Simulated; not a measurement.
# BSe3: a trial structure relaxed, part 2 of 3

Where does BSe3 go from the start given, anti-K3N type (P6_3/mcm, No. 193)?

DFT PBE, scalar-relativistic, plane waves, PAW. The steps go on from the part before.

### 4 Coarse relaxation

input.yaml reads:

```yaml
crystal:
  lattice:
    - [5.2502032067, 0.0, 0.0]
    - [-2.6251016034, 4.5468093521, 0.0]
    - [0.0, 0.0, 6.0800420991]
  atoms:
    - { symbol: B, position: [0.0, 0.0, 0.0] }
    - { symbol: B, position: [0.0, 0.0, 0.5] }
    - { symbol: Se, position: [0.3254728539, 0.0, 0.25] }
    - { symbol: Se, position: [0.3254728539, 0.3254728539, 0.75] }
    - { symbol: Se, position: [0.0, 0.3254728539, 0.25] }
    - { symbol: Se, position: [0.6745271461, 0.0, 0.75] }
    - { symbol: Se, position: [0.6745271461, 0.6745271461, 0.25] }
    - { symbol: Se, position: [0.0, 0.6745271461, 0.75] }
basis:
  ecutwfc: 420
kpoints:
  mp_grid: { grid: [6, 6, 4] }
hamiltonian:
  xc: pbe
scf:
  occupations: { method: gaussian, width: 0.1 }
  lower_state_search: "off"
output:
  forces: true
  stress: true
  eigenvalues: true
relax:
  adjacent_minimum: "off"
  f_tol: 0.04
  max_steps: 70
  cell: { stress_tol: 0.4 }
```

Started as:

```
> dft run input.yaml --threads 1 --pin off --max-ram 2560MiB --backend cpu --events-out ev --progress --plain --runs-dir out
```

The log of the run:

```text
Warning: RAYON_NUM_THREADS=1 ignored (pool sized by the plan → 1); use --threads N
Engine: dft, x86_64-unknown-linux-gnu
Pseudopotentials: kind: paw
Pseudopotential: B, paw, valence charge 3, recommended cutoff 420 eV (normal), B.paw
Pseudopotential: Se, paw, valence charge 16, recommended cutoff 420 eV (normal), Se.paw
Functional definition: PBE
  parameter kappa = 0.804
  parameter beta = 0.06672455060314922
  exchange = pbe_x(kappa = kappa, mu = beta*pi^2/3)
  correlation = pbe_c(beta = beta)
Crystal: 8 atoms, lattice volume = 145.141 Å³
Basis set: ecut = 420 eV, 2859 PW (Γ), exchange–correlation on 72×72×90 points (8 copies of the dense FFT grid, shifted against one another)
Bands: 62, of which v1, the nominal top of the filled ones, is band 51 counted from 1 (50 counted from 0)
Symmetry: 24 space group operations
Space group: P63/mcm (ITA 193), of the structure as read, at distance tolerance 5.3e-5 Å
k-points: 21 of 144
Non-local potential: B, projectors of the file, l = 0: 2, l = 1: 2, l = 2: 1
Non-local potential: Se, projectors of the file, l = 0: 2, l = 1: 2, l = 2: 3, l = 3: 1
PAW form: soft (Blöchl's): semilocal exchange-correlation on the pseudo side does not see the compensation charge
PAW one-centre angular grid: B, 110 points (default); XC on 64 Gauss nodes
PAW one-centre angular grid: Se, 590 points (default); XC on 64 Gauss nodes
Initial density: superposition of atomic densities (neutral atoms: chi_scale 0, normalization atom), corrected by the library's trained network
Initial wavefunctions: pseudopotential atomic-orbital guess
Functional: x = pbe(κ = 0.804, μ = 0.2195149727645171), c = pbe(β = 0.06672455060314922)
SCF iter   1: F=—  HF=-33121.754229 eV  |F-HF|=—  |Δ(HF+E_count)|=         —  Δρ=2.33e-3  dr2=4.25e-3  ethr=1.77e-3  ⟨swp⟩=5.8  Hψ=4570  notcnv=0  defer=4
preconditioner: auto → Kerker (q_TF=auto, 2.573 Å⁻¹)  [metal: Δε(μ)=0.094 eV  Ē_g=9.855 eV  σ=0.100 eV  W_gap=0.49  n_scr=40 (ndim 8)  ℏωp=20.0 eV  f_vac=0.005  D(μ)=3.40/eV (n_scr^D=20)]
SCF iter   2: F=—  HF=-33121.752456 eV  |F-HF|=—  |Δ(HF+E_count)|=   1.77e-3  Δρ=1.45e-3  dr2=2.06e-3  ethr=4.17e-6  ⟨swp⟩=2.0  Hψ=1658  notcnv=0  defer=8
SCF iter   3: F=—  HF=-33121.753218 eV  |F-HF|=—  |Δ(HF+E_count)|=   7.61e-4  Δρ=2.75e-4  dr2=1.59e-4  ethr=2.02e-6  ⟨swp⟩=2.0  Hψ=1642  notcnv=0  defer=8
SCF iter   4: F=—  HF=-33121.753207 eV  |F-HF|=—  |Δ(HF+E_count)|=   1.03e-5  Δρ=1.54e-4  dr2=3.57e-5  ethr=1.56e-7  ⟨swp⟩=2.2  Hψ=2287  notcnv=0  defer=8
SCF iter   5: F=—  HF=-33121.753230 eV  |F-HF|=—  |Δ(HF+E_count)|=   2.26e-5  Δρ=5.69e-5  dr2=7.61e-6  ethr=3.50e-8  ⟨swp⟩=2.5  Hψ=2293  notcnv=0  defer=8
SCF iter   6: F=—  HF=-33121.753232 eV  |F-HF|=—  |Δ(HF+E_count)|=   1.64e-6  Δρ=2.41e-5  dr2=1.56e-6  ethr=7.46e-9  ⟨swp⟩=2.0  Hψ=2273  notcnv=0  defer=8
SCF iter   7: F=—  HF=-33121.753232 eV  |F-HF|=—  |Δ(HF+E_count)|=   1.22e-7  Δρ=6.45e-6  dr2=1.57e-7  ethr=1.53e-9  ⟨swp⟩=2.0  Hψ=1494  notcnv=0  defer=8
SCF iter   8: F=-33121.753232 eV  HF=-33121.753232 eV  |F-HF|=9.40e-9  |Δ(HF+E_count)|=   1.50e-8  Δρ=2.21e-6  dr2=1.79e-8  ethr=9.80e-11  ⟨swp⟩=7.7  Hψ=4842  notcnv=0
SCF 1 converged in 8 iterations: F = -33121.753232 eV  dr2 = 1.79e-8
relax step   1: F+E_penalty+E_count = -33121.75323185 eV  Δ(F+E_penalty+E_count) = +0.000e0 eV  max|allowed force component| = 1.754e-1 eV/Å  Δτ_max = 0.0000 Å  P = -0.305 GPa  Ω = 145.141 Å³  (8 SCF iters, dr2 threshold 1.00e-7 eV, accepted)
Crystal: 8 atoms, lattice volume = 147.561 Å³
Basis set: ecut = 420 eV, 2895 PW (Γ), exchange–correlation on 72×72×90 points (8 copies of the dense FFT grid, shifted against one another)
Initial density: handed on by an earlier stage of this run
Initial wavefunctions: those handed on with the density
iter 1 solved again at ethr=1.64e-5 eV; its pass at ethr=3.10e-3 eV (dr2=1.67e-2 eV) is discarded
SCF iter   1: F=—  HF=-33121.700538 eV  |F-HF|=—  |Δ(HF+E_count)|=         —  Δρ=2.96e-3  dr2=1.80e-2  ethr=1.64e-5  ⟨swp⟩=2.0  Hψ=6482  notcnv=0
preconditioner: auto → LDOS  [insulator: Δε(μ)=0.118 eV  Ē_g=9.840 eV  σ=0.100 eV  W_gap=0.59  n_scr=40 (ndim 8)  ℏωp=19.8 eV  f_vac=0.011  D(μ)=1.86/eV (n_scr^D=8)  ε∞_Penn≈5.1  β→1.0]
SCF iter   2: F=—  HF=-33121.701606 eV  |F-HF|=—  |Δ(HF+E_count)|=   1.07e-3  Δρ=2.36e-3  dr2=2.45e-2  ethr=1.64e-5  ⟨swp⟩=2.0  Hψ=1963  notcnv=0
SCF iter   3: F=—  HF=-33121.695660 eV  |F-HF|=—  |Δ(HF+E_count)|=   5.95e-3  Δρ=4.56e-4  dr2=7.51e-4  ethr=1.64e-5  ⟨swp⟩=2.0  Hψ=1841  notcnv=0
SCF iter   4: F=—  HF=-33121.695518 eV  |F-HF|=—  |Δ(HF+E_count)|=   1.42e-4  Δρ=7.48e-5  dr2=8.91e-6  ethr=7.36e-7  ⟨swp⟩=2.0  Hψ=1600  notcnv=0
SCF iter   5: F=-33121.695518 eV  HF=-33121.695518 eV  |F-HF|=2.26e-8  |Δ(HF+E_count)|=   2.05e-7  Δρ=7.20e-6  dr2=5.59e-8  ethr=7.84e-10  ⟨swp⟩=6.6  Hψ=5573  notcnv=0
SCF 2 converged in 5 iterations: F = -33121.695518 eV  dr2 = 5.59e-8
relax step   2: F+E_penalty+E_count = -33121.69551845 eV  Δ(F+E_penalty+E_count) = +5.771e-2 eV  max|allowed force component| = 2.637e-1 eV/Å  Δτ_max = 0.0359 Å  P = +0.280 GPa  Ω = 147.561 Å³  energy of the carried Pulay correction = -5.582e-4 eV  (5 SCF iters, dr2 threshold 8.00e-7 eV, rejected (line search))
Crystal: 8 atoms, lattice volume = 145.927 Å³
Basis set: ecut = 420 eV, 2883 PW (Γ), exchange–correlation on 72×72×90 points (8 copies of the dense FFT grid, shifted against one another)
iter 1 solved again at ethr=1.09e-5 eV; its pass at ethr=3.10e-3 eV (dr2=1.11e-2 eV) is discarded
SCF iter   1: F=—  HF=-33121.772425 eV  |F-HF|=—  |Δ(HF+E_count)|=         —  Δρ=2.12e-3  dr2=1.13e-2  ethr=1.09e-5  ⟨swp⟩=2.0  Hψ=6408  notcnv=0
preconditioner: auto → Resta (q_TF=auto, 2.570 Å⁻¹)  ε∞=5.1  [insulator: Δε(μ)=0.110 eV  Ē_g=9.856 eV  σ=0.100 eV  W_gap=0.56  n_scr=40 (ndim 8)  ℏωp=19.9 eV  f_vac=0.007  D(μ)=2.58/eV (n_scr^D=20)  ε∞_Penn≈5.1]
SCF iter   2: F=—  HF=-33121.770282 eV  |F-HF|=—  |Δ(HF+E_count)|=   2.14e-3  Δρ=1.16e-3  dr2=3.14e-3  ethr=1.09e-5  ⟨swp⟩=1.3  Hψ=1309  notcnv=0
SCF iter   3: F=—  HF=-33121.769431 eV  |F-HF|=—  |Δ(HF+E_count)|=   8.51e-4  Δρ=1.53e-4  dr2=4.35e-5  ethr=3.08e-6  ⟨swp⟩=2.0  Hψ=1624  notcnv=0
SCF iter   4: F=—  HF=-33121.769429 eV  |F-HF|=—  |Δ(HF+E_count)|=   1.77e-6  Δρ=6.32e-5  dr2=6.69e-6  ethr=4.27e-8  ⟨swp⟩=2.0  Hψ=2374  notcnv=0
SCF iter   5: F=—  HF=-33121.769426 eV  |F-HF|=—  |Δ(HF+E_count)|=   3.84e-6  Δρ=2.04e-5  dr2=5.10e-7  ethr=6.56e-9  ⟨swp⟩=2.0  Hψ=2370  notcnv=0
SCF iter   6: F=—  HF=-33121.769426 eV  |F-HF|=—  |Δ(HF+E_count)|=   2.75e-7  Δρ=3.77e-6  dr2=1.91e-8  ethr=5.00e-10  ⟨swp⟩=2.0  Hψ=1721  notcnv=0
SCF iter   7: F=-33121.769426 eV  HF=-33121.769426 eV  |F-HF|=1.30e-9  |Δ(HF+E_count)|=   1.98e-8  Δρ=9.67e-7  dr2=1.24e-9  ethr=5.02e-12  ⟨swp⟩=4.0  Hψ=4018  notcnv=0
SCF 3 converged in 7 iterations: F = -33121.769426 eV  dr2 = 1.24e-9
relax step   3: F+E_penalty+E_count = -33121.76942583 eV  Δ(F+E_penalty+E_count) = -1.619e-2 eV  max|allowed force component| = 2.834e-2 eV/Å  Δτ_max = 0.0160 Å  P = -0.013 GPa  Ω = 145.927 Å³  energy of the carried Pulay correction = -1.824e-4 eV  (7 SCF iters, accepted)
Initial wavefunctions: pseudopotential atomic-orbital guess (no wavefunctions were taken with the density)
iter 1 solved again at ethr=1.38e-7 eV; its pass at ethr=3.10e-3 eV (dr2=1.41e-4 eV) is discarded
SCF iter   1: F=—  HF=-33121.768488 eV  |F-HF|=—  |Δ(HF+E_count)|=         —  Δρ=2.55e-4  dr2=1.99e-6  ethr=1.38e-7  ⟨swp⟩=3.0  Hψ=7373  notcnv=0
preconditioner: auto → Resta (q_TF=auto, 2.570 Å⁻¹)  ε∞=5.1  [insulator: Δε(μ)=0.109 eV  Ē_g=9.864 eV  σ=0.100 eV  W_gap=0.56  n_scr=40 (ndim 8)  ℏωp=19.9 eV  f_vac=0.007  D(μ)=2.55/eV (n_scr^D=20)  ε∞_Penn≈5.1]
SCF iter   2: F=—  HF=-33121.769341 eV  |F-HF|=—  |Δ(HF+E_count)|=   8.53e-4  Δρ=1.29e-4  dr2=5.08e-7  ethr=1.96e-9  ⟨swp⟩=2.0  Hψ=1981  notcnv=0
SCF iter   3: F=—  HF=-33121.769631 eV  |F-HF|=—  |Δ(HF+E_count)|=   2.90e-4  Δρ=1.63e-6  dr2=4.44e-10  ethr=5.02e-12  ⟨swp⟩=3.9  Hψ=5522  notcnv=0
iter 4 did not close the SCF: its close was put off for the readings that it lacked (scf_convergence_deferred on its scf_iter line)
SCF iter   4: F=-33121.769631 eV  HF=-33121.769631 eV  |F-HF|=1.82e-10  |Δ(HF+E_count)|=   4.12e-8  Δρ=2.77e-7  dr2=9.94e-11  ethr=1.00e-12  ⟨swp⟩=2.0  Hψ=2370  notcnv=0
iter 5 did not close the SCF: its close was put off for the readings that it lacked (scf_convergence_deferred on its scf_iter line)
SCF iter   5: F=-33121.769631 eV  HF=-33121.769631 eV  |F-HF|=2.91e-11  |Δ(HF+E_count)|=  1.89e-10  Δρ=1.23e-7  dr2=3.12e-11  ethr=1.00e-12  ⟨swp⟩=1.0  Hψ=1303  notcnv=0
iter 6 did not close the SCF: its close was put off for the readings that it lacked (scf_convergence_deferred on its scf_iter line)
SCF iter   6: F=-33121.769631 eV  HF=-33121.769631 eV  |F-HF|=0.00e0  |Δ(HF+E_count)|=  3.64e-11  Δρ=3.61e-8  dr2=2.46e-12  ethr=1.00e-12  ⟨swp⟩=1.0  Hψ=1302  notcnv=0
iter 7 did not close the SCF: its close was put off for the readings that it lacked (scf_convergence_deferred on its scf_iter line)
SCF iter   7: F=-33121.769631 eV  HF=-33121.769631 eV  |F-HF|=0.00e0  |Δ(HF+E_count)|=    0.00e0  Δρ=4.44e-9  dr2=2.48e-14  ethr=1.00e-12  ⟨swp⟩=1.0  Hψ=1302  notcnv=0
SCF iter   8: F=-33121.769631 eV  HF=-33121.769631 eV  |F-HF|=0.00e0  |Δ(HF+E_count)|=    0.00e0  Δρ=8.03e-10  dr2=6.83e-16  ethr=1.00e-12  ⟨swp⟩=1.0  Hψ=2688  notcnv=0
SCF 4 converged in 8 iterations: F = -33121.769631 eV  dr2 = 6.83e-16
relax step   4: F+E_penalty+E_count = -33121.76963090 eV  Δ(F+E_penalty+E_count) = -2.051e-4 eV  max|allowed force component| = 2.834e-2 eV/Å  Δτ_max = 0.0000 Å  P = -0.012 GPa  Ω = 145.927 Å³  stress off target by 9.36e-2 GPa  SCF on the basis re-selected at this cell (its energy is not comparable with the rows above)  (8 SCF iters)
basis re-selected at this cell: Δ(F+E_penalty+E_count) = -2.051e-4 eV, ΔP = +0.001 GPa vs the last step (what re-selecting the basis moved, of the pressure what is left beyond the Pulay correction that the steps carried, after the strain that the cell walked since its last selection, with what the two solves' SCF thresholds leave and, on support functions, any second-order correction that the steps lacked; it is no measure of the basis error at this ecutwfc). This SCF's stress stands 9.36e-2 GPa from its target on what of the cell is left free (relax.cell.stress_tol is 4.00e-1 GPa) and its largest allowed force component is 2.83e-2 eV/Å (relax.f_tol is 4.00e-2 eV/Å): within both
SCF converged after 8 iterations
Free energy (F): -33121.769631 eV
Harris-Foulkes:  -33121.769631 eV  (|F-HF|=0.00e0)
Internal energy: -33121.756880 eV  (E = F + TS)
E sigma→0 (E₀):  -33121.763256 eV
Entropy (-TS):   -0.012751 eV (-1.594 meV/atom)
Fermi energy:    9.932330 eV
--- Per-component energies (eV) ---
  E_band       = -2136.547250
  E_kinetic    = 792.949537
  E_local      = -13470.434289  (includes V_loc(G=0)·N_el)
  E_nonlocal   = -3543.921152
  E_hartree    = 6722.051462
  E_xc         = -684.621333
  E_vxc        = -659.255194  (∫ρ·V_xc dr)
  E_paw        = -11628.604220  (= ΣΔE_a)
  E_vpaw       = 1300.014479  (= ΣTr[D̂ρ^β])
  E_aug_tail   = -0.003555  (compensation charges beyond the density's cutoff)
  E_ewald      = -11309.173331
  E_smearing   = -0.012751  (= −TS)
  E_closure    = 0.000000  (closes the sum)
  Σ components = -33121.769631   (vs F -33121.769631, Δ=0.00e0)
--- Forces (eV/Å), atoms counted from 1 ---
  atom   1  B      0.00000000     0.00000000    -0.00000000
  atom   2  B     -0.00000000     0.00000000     0.00000000
  atom   3  Se    -0.02833526    -0.00000000     0.00000000
  atom   4  Se    -0.01416763    -0.02453906     0.00000000
  atom   5  Se     0.01416763    -0.02453906     0.00000000
  atom   6  Se     0.02833526     0.00000000     0.00000000
  atom   7  Se     0.01416763     0.02453906    -0.00000000
  atom   8  Se    -0.01416763     0.02453906     0.00000000
  max |Σ_I F_I| component: 1.73e-17 eV/Å
--- Stress (GPa, compression-positive) ---
       -0.064406      -0.000000       0.000000
       -0.000000      -0.064406       0.000000
        0.000000       0.000000       0.093606
  P = ⅓ Tr σ = -0.0117 GPa (-0.117 kbar)
--- Band table (eV; the first three rows and the last of 21) ---
  k-point 0: bands = ["-38.1889", "-38.1889", "-38.1888", "-38.1888", "-38.1858", "-38.1857", "-38.1819", "-38.1819", "-38.1819", "-38.1819", "-38.1794", "-38.1793", "-38.1289", "-38.1271", "-38.1252", "-38.1252", "-38.1250", "-38.1250", "-38.1137", "-38.1126", "-38.1126", "-38.1121", "-38.1119", "-38.1119", "-38.1010", "-38.0996", "-38.0936", "-38.0936", "-38.0934", "-38.0934", "-6.1938", "-4.6726", "-2.2424", "-2.2424", "-1.7531", "-1.7531", "1.2042", "2.3064", "4.0436", "5.3597", "5.3597", "5.7291", "5.7291", "6.0012", "6.0085", "6.0085", "7.2797", "7.6436", "8.7094", "8.7094", "9.5668", "12.0828", "12.0828", "12.2530", "12.2530", "12.6320", "14.6906", "15.5596", "15.5596", "15.7372", "15.9942", "15.9942"]
  k-point 1: bands = ["-38.1889", "-38.1889", "-38.1888", "-38.1888", "-38.1858", "-38.1857", "-38.1819", "-38.1819", "-38.1819", "-38.1819", "-38.1794", "-38.1793", "-38.1286", "-38.1273", "-38.1252", "-38.1252", "-38.1251", "-38.1251", "-38.1135", "-38.1125", "-38.1125", "-38.1124", "-38.1120", "-38.1120", "-38.1008", "-38.0998", "-38.0936", "-38.0936", "-38.0934", "-38.0934", "-6.0268", "-4.9795", "-2.1690", "-2.1690", "-1.8214", "-1.8214", "1.8236", "2.4309", "3.8548", "5.0088", "5.0088", "5.0950", "5.0950", "6.1528", "6.2655", "7.0446", "7.2594", "7.2594", "9.0333", "9.0333", "10.2023", "12.0112", "12.0112", "12.2508", "12.2508", "13.5052", "14.3601", "14.5430", "14.5430", "15.1693", "15.1693", "16.4356"]
  k-point 2: bands = ["-38.1889", "-38.1889", "-38.1889", "-38.1889", "-38.1858", "-38.1858", "-38.1819", "-38.1819", "-38.1819", "-38.1819", "-38.1793", "-38.1793", "-38.1280", "-38.1280", "-38.1251", "-38.1251", "-38.1251", "-38.1251", "-38.1129", "-38.1129", "-38.1123", "-38.1123", "-38.1123", "-38.1123", "-38.1003", "-38.1003", "-38.0935", "-38.0935", "-38.0935", "-38.0935", "-5.5663", "-5.5663", "-1.9929", "-1.9929", "-1.9929", "-1.9929", "2.6158", "2.6158", "4.2878", "4.2878", "4.8056", "4.8056", "4.8056", "4.8056", "6.5591", "6.5591", "8.6965", "8.6965", "8.6965", "8.6965", "11.7491", "11.7491", "12.1169", "12.1169", "12.1169", "12.1169", "14.0881", "14.0881", "14.0881", "14.0881", "16.5958", "16.5958"]
  k-point 20: bands = ["-38.1916", "-38.1916", "-38.1880", "-38.1880", "-38.1880", "-38.1880", "-38.1811", "-38.1811", "-38.1811", "-38.1811", "-38.1771", "-38.1771", "-38.1281", "-38.1281", "-38.1249", "-38.1249", "-38.1249", "-38.1249", "-38.1132", "-38.1132", "-38.1132", "-38.1132", "-38.1114", "-38.1114", "-38.0964", "-38.0964", "-38.0952", "-38.0952", "-38.0952", "-38.0952", "-4.5646", "-4.5646", "-3.1438", "-3.1438", "-3.1438", "-3.1438", "3.4506", "3.4506", "5.3558", "5.3558", "5.3558", "5.3558", "5.3677", "5.3677", "7.4465", "7.4465", "7.4465", "7.4465", "10.0370", "10.0370", "10.0370", "10.0370", "11.0852", "11.0852", "12.6078", "12.6078", "14.8954", "14.8954", "14.8954", "14.8954", "15.1426", "15.1426"]
--- Relaxed structure (3 steps of the walk, 2 accepted, 1 SCFs on fresh bases) ---
  F+E_penalty+E_count = -33121.76963090 eV   max|allowed force component| = 2.834e-2 eV/Å   (the final SCF, on the basis selected at the relaxed cell)
  cell:  # Å, volume = 145.9271 Å³
    - [5.243988712065628, 2.8833327675804315e-11, 0.0]
    - [-2.6219943560577845, 4.541427441793258, 0.0]
    - [0.0, 0.0, 6.127477484265247]
  atoms:
    - { symbol: B, position: [-6.389339734337998e-21, -9.538136205299692e-20, 2.3097272928262037e-36] }
    - { symbol: B, position: [-6.389339734337998e-21, -9.538136205299692e-20, 0.5] }
    - { symbol: Se, position: [0.3224195487736396, -3.2119422660368246e-19, 0.25] }
    - { symbol: Se, position: [0.32241954877363965, 0.32241954877363965, 0.75] }
    - { symbol: Se, position: [5.551115123125783e-17, 0.32241954877363965, 0.25] }
    - { symbol: Se, position: [0.6775804512263602, 1.3043150304210931e-19, 0.75] }
    - { symbol: Se, position: [0.6775804512263603, 0.6775804512263603, 0.25] }
    - { symbol: Se, position: [1.1102230246251565e-16, 0.6775804512263603, 0.75] }
```

Wall time 24 s (1 thread of Intel Xeon 6975P-C (Granite Rapids), shared host); peak memory 0.53 GiB.

Relaxation path:

```csv
step,E - E(step 1) (eV/cell),largest force component (eV/Å),pressure (GPa),volume (Å³)
1,0.0000,0.1754,-0.31,145.14
2,0.0577,0.2637,0.28,147.56
3,-0.0162,0.0283,-0.01,145.93
4,-0.0164,0.0283,-0.01,145.93
```

Step 1 is the start. Step 4 repeats the geometry before it on a plane-wave basis chosen anew for that cell, so its energy need not be comparable with the rows above. Step 2 was tried and not accepted.

|  | before | after | change |
| --- | --- | --- | --- |
| a (Å) | 5.250 | 5.244 | -0.1 % |
| b (Å) | 5.250 | 5.244 | -0.1 % |
| c (Å) | 6.080 | 6.127 | +0.8 % |
| volume (Å³/atom) | 18.14 | 18.24 | +0.5 % |
| shortest distance (Å) | 2.287 | 2.282 | -0.2 % |
| space group (0.01 Å) | P6_3/mcm | P6_3/mcm | same |

The run keeps the 24 symmetry operations of the start, so it could not have lowered the symmetry.

[end of part 2 of 3]
